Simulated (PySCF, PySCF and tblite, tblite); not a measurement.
# C₉H₁₃N: conformers and averaged spectra, part 2 of 3

PySCF and tblite. Atoms count from 0. The steps go on from the part before.

## 5. Shieldings, conformer 1: B3LYP/pcSseg-1 in cyclohexane

Job settings and geometry (Å):

```
{"job": {"xc": "B3LYP", "basis": "pcSseg-1", "solvent": "cyclohexane", "kind": "nmr", "pop": true}, "charge": 0, "multiplicity": 1}
N     -1.205155    -2.975218    -1.184295
C     -1.029758    -1.965631    -0.673920
C     -0.811929    -0.687643    -0.057448
C      0.014182    -0.844989     1.226708
C      1.510656    -0.751693     0.950431
C      1.833924     0.610727     0.346368
C      1.196022     0.730605    -1.034279
C     -0.290041     0.406739    -1.033439
C     -1.303953     1.384983    -0.417816
C     -2.077608     0.183776     0.141891
H     -0.260534    -0.052067     1.925787
H     -0.227802    -1.801559     1.696997
H      1.812486    -1.543118     0.260573
H      2.058866    -0.890253     1.884171
H      2.914023     0.737693     0.255762
H      1.461752     1.397492     1.006371
H      1.701156     0.034383    -1.708953
H      1.336771     1.738923    -1.431416
H     -0.599125     0.156795    -2.052572
H     -1.837255     2.028986    -1.113546
H     -0.864055     1.995963     0.367495
H     -2.894146    -0.124779    -0.508937
H     -2.443231     0.256868     1.164145
```

The log of the run:

```text
coarse grid: 18896 points
cycle   1  E = -405.2935894042  dE =  1.363e+00  |g| = 5.847e-01  |ddm| = 4.454e+00
cycle   2  E = -405.1641826677  dE =  1.294e-01  |g| = 9.783e-01  |ddm| = 1.446e+00
cycle   3  E = -405.3693765075  dE = -2.052e-01  |g| = 2.249e-01  |ddm| = 9.513e-01
cycle   4  E = -405.3801183871  dE = -1.074e-02  |g| = 6.301e-02  |ddm| = 2.149e-01
cycle   5  E = -405.3809756993  dE = -8.573e-04  |g| = 1.448e-02  |ddm| = 7.629e-02
cycle   6  E = -405.3810215989  dE = -4.590e-05  |g| = 3.867e-03  |ddm| = 1.940e-02
cycle   7  E = -405.3810249144  dE = -3.316e-06  |g| = 8.482e-04  |ddm| = 3.673e-03
final grid: 181704 points
cycle   8  E = -405.4672928870  dE = -9.086e-05  |g| = 8.062e-03  |ddm| = 5.304e-02
cycle   9  E = -405.4672819957  dE =  1.089e-05  |g| = 1.041e-02  |ddm| = 1.603e-02
cycle  10  E = -405.4673091072  dE = -2.711e-05  |g| = 1.763e-03  |ddm| = 1.016e-02
cycle  11  E = -405.4673096364  dE = -5.292e-07  |g| = 8.254e-04  |ddm| = 2.073e-03
cycle  12  E = -405.4673097745  dE = -1.381e-07  |g| = 1.436e-04  |ddm| = 7.113e-04
cycle  13  E = -405.4673097787  dE = -4.198e-09  |g| = 4.921e-05  |ddm| = 1.661e-04
cycle  14  E = -405.4673097792  dE = -5.315e-10  |g| = 9.258e-06  |ddm| = 4.438e-05
converged SCF energy = -405.4673097792

GIAO shielding tensors (ppm)
atom      isotropic    diamagn.    paramagn.     s11        s22        s33       span
  0 N      -19.679     344.546    -364.224   -179.547   -154.386    274.896    454.442
  1 C       50.750     259.391    -208.641    -78.516    -66.160    296.926    375.443
  2 C      153.111     251.328     -98.218    142.929    154.814    161.589     18.660
  3 C      142.896     243.518    -100.622    128.479    145.603    154.605     26.126
  4 C      155.298     246.872     -91.574    147.427    157.620    160.845     13.418
  5 C      156.295     247.006     -90.711    144.441    159.330    165.113     20.672
  6 C      151.454     244.439     -92.985    148.236    150.451    155.675      7.439
  7 C      140.772     246.908    -106.136    127.265    139.999    155.052     27.787
  8 C      160.116     249.700     -89.584    142.911    158.908    178.528     35.617
  9 C      146.985     248.922    -101.937    122.895    148.491    169.569     46.674
 10 H       30.238      31.278      -1.040     26.576     29.533     34.605      8.028
 11 H       29.502      29.954      -0.452     25.273     28.491     34.743      9.470
 12 H       30.562      31.071      -0.509     27.135     28.657     35.894      8.759
 13 H       30.168      28.982       1.186     25.186     27.960     37.357     12.171
 14 H       30.094      28.671       1.423     25.211     27.734     37.339     12.128
 15 H       30.475      31.031      -0.557     27.422     28.408     35.595      8.172
 16 H       30.166      30.527      -0.361     25.501     28.657     36.339     10.838
 17 H       30.259      29.365       0.893     25.701     28.348     36.727     11.026
 18 H       29.085      32.586      -3.501     26.165     28.565     32.525      6.359
 19 H       29.934      29.766       0.168     25.989     26.692     37.122     11.133
 20 H       29.839      31.560      -1.721     26.784     29.008     33.727      6.944
 21 H       29.409      30.520      -1.111     26.573     27.329     34.323      7.750
 22 H       30.030      30.174      -0.144     26.608     27.498     35.984      9.375
```

Wall time 58 s (1 thread of Arm Neoverse V1, shared host); peak memory 1.3 GiB.

Key values: HOMO -8.11 eV, LUMO 0.60 eV; dipole 4.76 D.

## 6. Shieldings, conformer 2: B3LYP/pcSseg-1 in cyclohexane

Job settings and geometry (Å):

```
{"job": {"xc": "B3LYP", "basis": "pcSseg-1", "solvent": "cyclohexane", "kind": "nmr", "pop": false}, "charge": 0, "multiplicity": 1}
N     -2.255565    -2.127560    -1.620556
C     -1.546295    -1.522340    -0.957333
C     -0.649367    -0.756556    -0.129427
C      0.708841    -1.461706    -0.105268
C      1.852119    -0.525534     0.271624
C      1.806229     0.730078    -0.591946
C      0.554414     1.531308    -0.249887
C     -0.724482     0.745961    -0.531047
C     -1.799865     0.930560     0.555717
C     -1.355714    -0.391423     1.196425
H      0.657542    -2.303552     0.590167
H      0.906025    -1.867509    -1.102037
H      2.799118    -1.050133     0.132396
H      1.780513    -0.242915     1.324345
H      1.797134     0.451495    -1.647938
H      2.691450     1.342160    -0.411069
H      0.533561     2.463713    -0.817418
H      0.597149     1.792077     0.810113
H     -1.053080     0.913481    -1.558828
H     -2.809884     0.870913     0.154631
H     -1.710683     1.824813     1.169083
H     -2.142078    -1.069541     1.523299
H     -0.641835    -0.250803     2.005032
```

The log of the run:

```text
coarse grid: 18896 points
cycle   1  E = -405.2925345029  dE =  1.370e+00  |g| = 5.833e-01  |ddm| = 4.442e+00
cycle   2  E = -405.1636635328  dE =  1.289e-01  |g| = 9.775e-01  |ddm| = 1.416e+00
cycle   3  E = -405.3676547670  dE = -2.040e-01  |g| = 2.252e-01  |ddm| = 9.283e-01
cycle   4  E = -405.3784629479  dE = -1.081e-02  |g| = 6.183e-02  |ddm| = 2.136e-01
cycle   5  E = -405.3792846915  dE = -8.217e-04  |g| = 1.468e-02  |ddm| = 7.592e-02
cycle   6  E = -405.3793317681  dE = -4.708e-05  |g| = 3.927e-03  |ddm| = 1.963e-02
cycle   7  E = -405.3793352037  dE = -3.436e-06  |g| = 8.344e-04  |ddm| = 3.750e-03
final grid: 181704 points
cycle   8  E = -405.4642776510  dE = -7.519e-05  |g| = 7.564e-03  |ddm| = 4.827e-02
cycle   9  E = -405.4642675622  dE =  1.009e-05  |g| = 9.887e-03  |ddm| = 1.591e-02
cycle  10  E = -405.4642920105  dE = -2.445e-05  |g| = 1.504e-03  |ddm| = 9.952e-03
cycle  11  E = -405.4642923863  dE = -3.758e-07  |g| = 7.333e-04  |ddm| = 1.771e-03
cycle  12  E = -405.4642924940  dE = -1.076e-07  |g| = 1.443e-04  |ddm| = 5.982e-04
cycle  13  E = -405.4642924983  dE = -4.340e-09  |g| = 4.360e-05  |ddm| = 1.519e-04
cycle  14  E = -405.4642924987  dE = -4.115e-10  |g| = 8.400e-06  |ddm| = 3.940e-05
converged SCF energy = -405.4642924987

GIAO shielding tensors (ppm)
atom      isotropic    diamagn.    paramagn.     s11        s22        s33       span
  0 N      -18.757     344.249    -363.006   -173.398   -160.715    277.841    451.239
  1 C       47.838     259.986    -212.148    -77.539    -74.343    295.396    372.935
  2 C      150.055     249.954     -99.899    143.861    151.251    155.055     11.194
  3 C      145.319     242.271     -96.953    136.903    146.726    152.326     15.423
  4 C      155.361     246.277     -90.916    144.017    158.260    163.805     19.788
  5 C      154.588     247.217     -92.629    147.324    155.787    160.653     13.329
  6 C      145.853     246.191    -100.338    129.627    146.618    161.313     31.686
  7 C      141.574     245.772    -104.198    128.868    144.028    151.826     22.957
  8 C      154.282     251.036     -96.754    132.498    160.273    170.076     37.577
  9 C      153.431     247.402     -93.971    136.121    148.688    175.485     39.364
 10 H       29.968      29.128       0.840     25.634     28.924     35.346      9.713
 11 H       30.165      30.292      -0.126     24.981     29.968     35.547     10.565
 12 H       29.999      28.520       1.479     25.123     27.723     37.150     12.027
 13 H       30.494      30.947      -0.453     27.388     28.420     35.673      8.285
 14 H       30.784      30.855      -0.071     27.787     28.067     36.498      8.711
 15 H       30.131      28.835       1.295     25.238     27.803     37.351     12.113
 16 H       29.562      29.751      -0.189     24.986     27.890     35.809     10.823
 17 H       30.606      31.783      -1.177     26.857     29.889     35.072      8.215
 18 H       29.427      32.657      -3.230     24.959     29.242     34.079      9.120
 19 H       29.217      30.698      -1.480     25.886     27.439     34.326      8.440
 20 H       30.419      30.408       0.010     26.416     27.926     36.913     10.497
 21 H       29.658      30.059      -0.401     26.458     26.740     35.776      9.317
 22 H       29.476      31.154      -1.678     26.721     28.230     33.477      6.757
```

It took 53 s on 1 thread of Arm Neoverse V1, shared host; peak memory 1.3 GiB.

This run: HOMO -8.10 eV, LUMO 0.76 eV; dipole 4.84 D.

## 7. Shieldings, conformer 3: B3LYP/pcSseg-1 in cyclohexane

Job settings and geometry (Å):

```
{"job": {"xc": "B3LYP", "basis": "pcSseg-1", "solvent": "cyclohexane", "kind": "nmr", "pop": false}, "charge": 0, "multiplicity": 1}
N      0.103647    -1.876552     2.612375
C      0.263523    -1.392678     1.587340
C      0.482855    -0.765550     0.315306
C     -0.648479    -1.099131    -0.656541
C     -1.953695    -0.414820    -0.234869
C     -1.719033     0.999937     0.321052
C     -0.404270     1.592174    -0.185794
C      0.739464     0.766651     0.385355
C      2.021110     0.571867    -0.442627
C      1.906556    -0.949098    -0.263214
H     -0.353681    -0.755813    -1.649628
H     -0.792973    -2.180716    -0.708517
H     -2.451536    -1.018178     0.526111
H     -2.614589    -0.371040    -1.102701
H     -1.675899     0.961226     1.411993
H     -2.553617     1.646970     0.048465
H     -0.312685     2.632134     0.132051
H     -0.386020     1.575883    -1.277016
H      0.955593     1.085934     1.407219
H      2.920194     1.027837    -0.034690
H      1.905221     0.888826    -1.477579
H      2.607719    -1.350623     0.466422
H      1.955842    -1.548255    -1.170436
```

The log of the run:

```text
coarse grid: 18896 points
cycle   1  E = -405.2922475523  dE =  1.355e+00  |g| = 5.767e-01  |ddm| = 4.500e+00
cycle   2  E = -405.1717436300  dE =  1.205e-01  |g| = 9.530e-01  |ddm| = 1.402e+00
cycle   3  E = -405.3656921590  dE = -1.939e-01  |g| = 2.269e-01  |ddm| = 9.068e-01
cycle   4  E = -405.3766492754  dE = -1.096e-02  |g| = 6.126e-02  |ddm| = 2.158e-01
cycle   5  E = -405.3774600879  dE = -8.108e-04  |g| = 1.413e-02  |ddm| = 7.377e-02
cycle   6  E = -405.3775033712  dE = -4.328e-05  |g| = 4.003e-03  |ddm| = 1.852e-02
cycle   7  E = -405.3775069548  dE = -3.584e-06  |g| = 8.206e-04  |ddm| = 3.869e-03
final grid: 181704 points
cycle   8  E = -405.4634865554  dE = -8.273e-05  |g| = 7.915e-03  |ddm| = 5.346e-02
cycle   9  E = -405.4634733710  dE =  1.318e-05  |g| = 1.076e-02  |ddm| = 1.678e-02
cycle  10  E = -405.4635017238  dE = -2.835e-05  |g| = 2.380e-03  |ddm| = 1.093e-02
cycle  11  E = -405.4635028224  dE = -1.099e-06  |g| = 6.928e-04  |ddm| = 2.248e-03
cycle  12  E = -405.4635029191  dE = -9.672e-08  |g| = 1.348e-04  |ddm| = 6.448e-04
cycle  13  E = -405.4635029229  dE = -3.772e-09  |g| = 4.493e-05  |ddm| = 1.578e-04
cycle  14  E = -405.4635029234  dE = -4.469e-10  |g| = 7.994e-06  |ddm| = 4.325e-05
converged SCF energy = -405.4635029234

GIAO shielding tensors (ppm)
atom      isotropic    diamagn.    paramagn.     s11        s22        s33       span
  0 N      -22.871     344.829    -367.701   -177.077   -163.393    271.856    448.934
  1 C       50.617     260.199    -209.583    -74.730    -70.198    296.778    371.508
  2 C      153.181     252.961     -99.780    143.628    156.932    158.982     15.354
  3 C      151.002     243.491     -92.489    135.842    152.441    164.723     28.881
  4 C      160.387     246.179     -85.792    150.427    163.815    166.919     16.492
  5 C      159.855     247.269     -87.414    153.799    160.959    164.807     11.008
  6 C      151.604     246.330     -94.726    135.247    154.644    164.921     29.673
  7 C      139.510     247.749    -108.238    125.091    139.292    154.148     29.057
  8 C      155.200     249.739     -94.539    138.982    147.715    178.903     39.921
  9 C      148.989     247.989     -99.000    129.872    143.718    173.379     43.507
 10 H       30.069      31.730      -1.661     26.599     28.652     34.957      8.358
 11 H       29.948      29.771       0.177     25.920     28.279     35.645      9.726
 12 H       29.892      30.165      -0.273     25.891     27.693     36.093     10.202
 13 H       30.112      29.131       0.980     24.823     28.203     37.308     12.484
 14 H       30.471      31.645      -1.174     27.273     27.911     36.230      8.957
 15 H       30.103      28.930       1.172     24.878     28.010     37.420     12.542
 16 H       30.012      29.714       0.299     25.523     27.837     36.677     11.155
 17 H       30.644      31.660      -1.015     27.586     28.713     35.634      8.048
 18 H       29.220      33.014      -3.794     26.527     28.574     32.558      6.031
 19 H       29.461      29.333       0.129     25.943     26.519     35.921      9.978
 20 H       30.075      30.979      -0.903     27.169     28.000     35.058      7.889
 21 H       29.309      30.168      -0.858     26.210     27.334     34.383      8.174
 22 H       29.892      29.998      -0.107     26.696     27.376     35.603      8.908
```

It took 54 s on 1 thread of Arm Neoverse V1, shared host; peak memory 1.3 GiB.

This run: HOMO -8.08 eV, LUMO 0.61 eV; dipole 4.64 D.

## 8. Shieldings, conformer 4: B3LYP/pcSseg-1 in cyclohexane

Job settings and geometry (Å):

```
{"job": {"xc": "B3LYP", "basis": "pcSseg-1", "solvent": "cyclohexane", "kind": "nmr", "pop": false}, "charge": 0, "multiplicity": 1}
N     -0.998538    -2.564576    -1.760098
C     -0.802645    -1.786634    -0.943831
C     -0.563472    -0.800688     0.073819
C      0.754371    -1.101603     0.790325
C      1.903433    -0.592181    -0.078384
C      1.840206     0.932883    -0.285164
C      0.467937     1.517386     0.064953
C     -0.651144     0.648069    -0.484140
C     -2.015423     0.817310     0.207073
C     -1.826228    -0.526938     0.925885
H      0.770173    -0.611037     1.764646
H      0.857400    -2.176620     0.954859
H      1.845766    -1.099356    -1.044148
H      2.856048    -0.866957     0.376608
H      2.073911     1.162375    -1.326040
H      2.593165     1.425767     0.332192
H      0.384518     2.528305    -0.338956
H      0.365055     1.589121     1.149372
H     -0.677074     0.707526    -1.574199
H     -2.852522     0.816534    -0.487829
H     -2.096190     1.687672     0.855579
H     -2.633290    -1.246343     0.799211
H     -1.600209    -0.433030     1.986423
```

The log of the run:

```text
coarse grid: 18896 points
cycle   1  E = -405.2912147491  dE =  1.356e+00  |g| = 5.790e-01  |ddm| = 4.498e+00
cycle   2  E = -405.1677468038  dE =  1.235e-01  |g| = 9.618e-01  |ddm| = 1.391e+00
cycle   3  E = -405.3650334902  dE = -1.973e-01  |g| = 2.275e-01  |ddm| = 8.985e-01
cycle   4  E = -405.3760948649  dE = -1.106e-02  |g| = 6.043e-02  |ddm| = 2.129e-01
cycle   5  E = -405.3768827566  dE = -7.879e-04  |g| = 1.426e-02  |ddm| = 7.197e-02
cycle   6  E = -405.3769269717  dE = -4.422e-05  |g| = 4.004e-03  |ddm| = 1.868e-02
cycle   7  E = -405.3769305647  dE = -3.593e-06  |g| = 8.218e-04  |ddm| = 3.906e-03
final grid: 181704 points
cycle   8  E = -405.4620201648  dE = -8.119e-05  |g| = 7.303e-03  |ddm| = 5.183e-02
cycle   9  E = -405.4620113602  dE =  8.805e-06  |g| = 9.410e-03  |ddm| = 1.538e-02
cycle  10  E = -405.4620336471  dE = -2.229e-05  |g| = 1.384e-03  |ddm| = 9.407e-03
cycle  11  E = -405.4620339658  dE = -3.187e-07  |g| = 6.870e-04  |ddm| = 1.634e-03
cycle  12  E = -405.4620340589  dE = -9.310e-08  |g| = 1.532e-04  |ddm| = 5.633e-04
cycle  13  E = -405.4620340640  dE = -5.042e-09  |g| = 4.026e-05  |ddm| = 1.567e-04
cycle  14  E = -405.4620340643  dE = -3.523e-10  |g| = 8.428e-06  |ddm| = 3.929e-05
converged SCF energy = -405.4620340643

GIAO shielding tensors (ppm)
atom      isotropic    diamagn.    paramagn.     s11        s22        s33       span
  0 N      -21.121     344.604    -365.725   -180.894   -161.854    279.385    460.279
  1 C       49.371     260.213    -210.842    -75.302    -71.421    294.836    370.139
  2 C      150.573     252.617    -102.044    142.538    153.243    155.938     13.399
  3 C      148.186     243.332     -95.145    131.948    148.031    164.580     32.631
  4 C      161.001     246.654     -85.652    154.832    162.863    165.309     10.477
  5 C      159.719     245.509     -85.790    150.143    164.191    164.821     14.677
  6 C      153.089     246.895     -93.806    139.625    154.637    165.006     25.380
  7 C      141.856     246.102    -104.246    130.355    139.879    155.335     24.980
  8 C      156.045     250.543     -94.498    140.049    152.489    175.595     35.546
  9 C      148.017     247.142     -99.125    126.697    140.112    177.244     50.547
 10 H       30.181      31.321      -1.140     27.349     28.195     35.000      7.651
 11 H       30.019      29.839       0.180     25.897     28.508     35.652      9.754
 12 H       30.316      31.303      -0.987     26.054     28.923     35.971      9.917
 13 H       30.125      28.788       1.337     24.774     28.215     37.385     12.611
 14 H       30.222      29.959       0.263     25.526     28.340     36.800     11.274
 15 H       30.061      28.978       1.083     24.702     28.235     37.245     12.543
 16 H       30.092      29.920       0.171     25.618     28.170     36.487     10.869
 17 H       30.403      32.389      -1.986     27.196     28.869     35.144      7.948
 18 H       29.557      33.092      -3.535     26.345     28.945     33.382      7.037
 19 H       29.237      30.095      -0.858     26.042     26.762     34.908      8.865
 20 H       30.234      30.268      -0.035     26.710     27.788     36.203      9.492
 21 H       29.253      29.523      -0.271     26.200     26.867     34.691      8.491
 22 H       29.603      30.489      -0.886     26.931     27.363     34.514      7.582
```

Run time: 53 s. Hardware: 1 thread of Arm Neoverse V1, shared host; peak memory 1.4 GiB.

Key values: HOMO -8.09 eV, LUMO 0.63 eV; dipole 4.71 D.

(Part 2 of 3 ends here.)
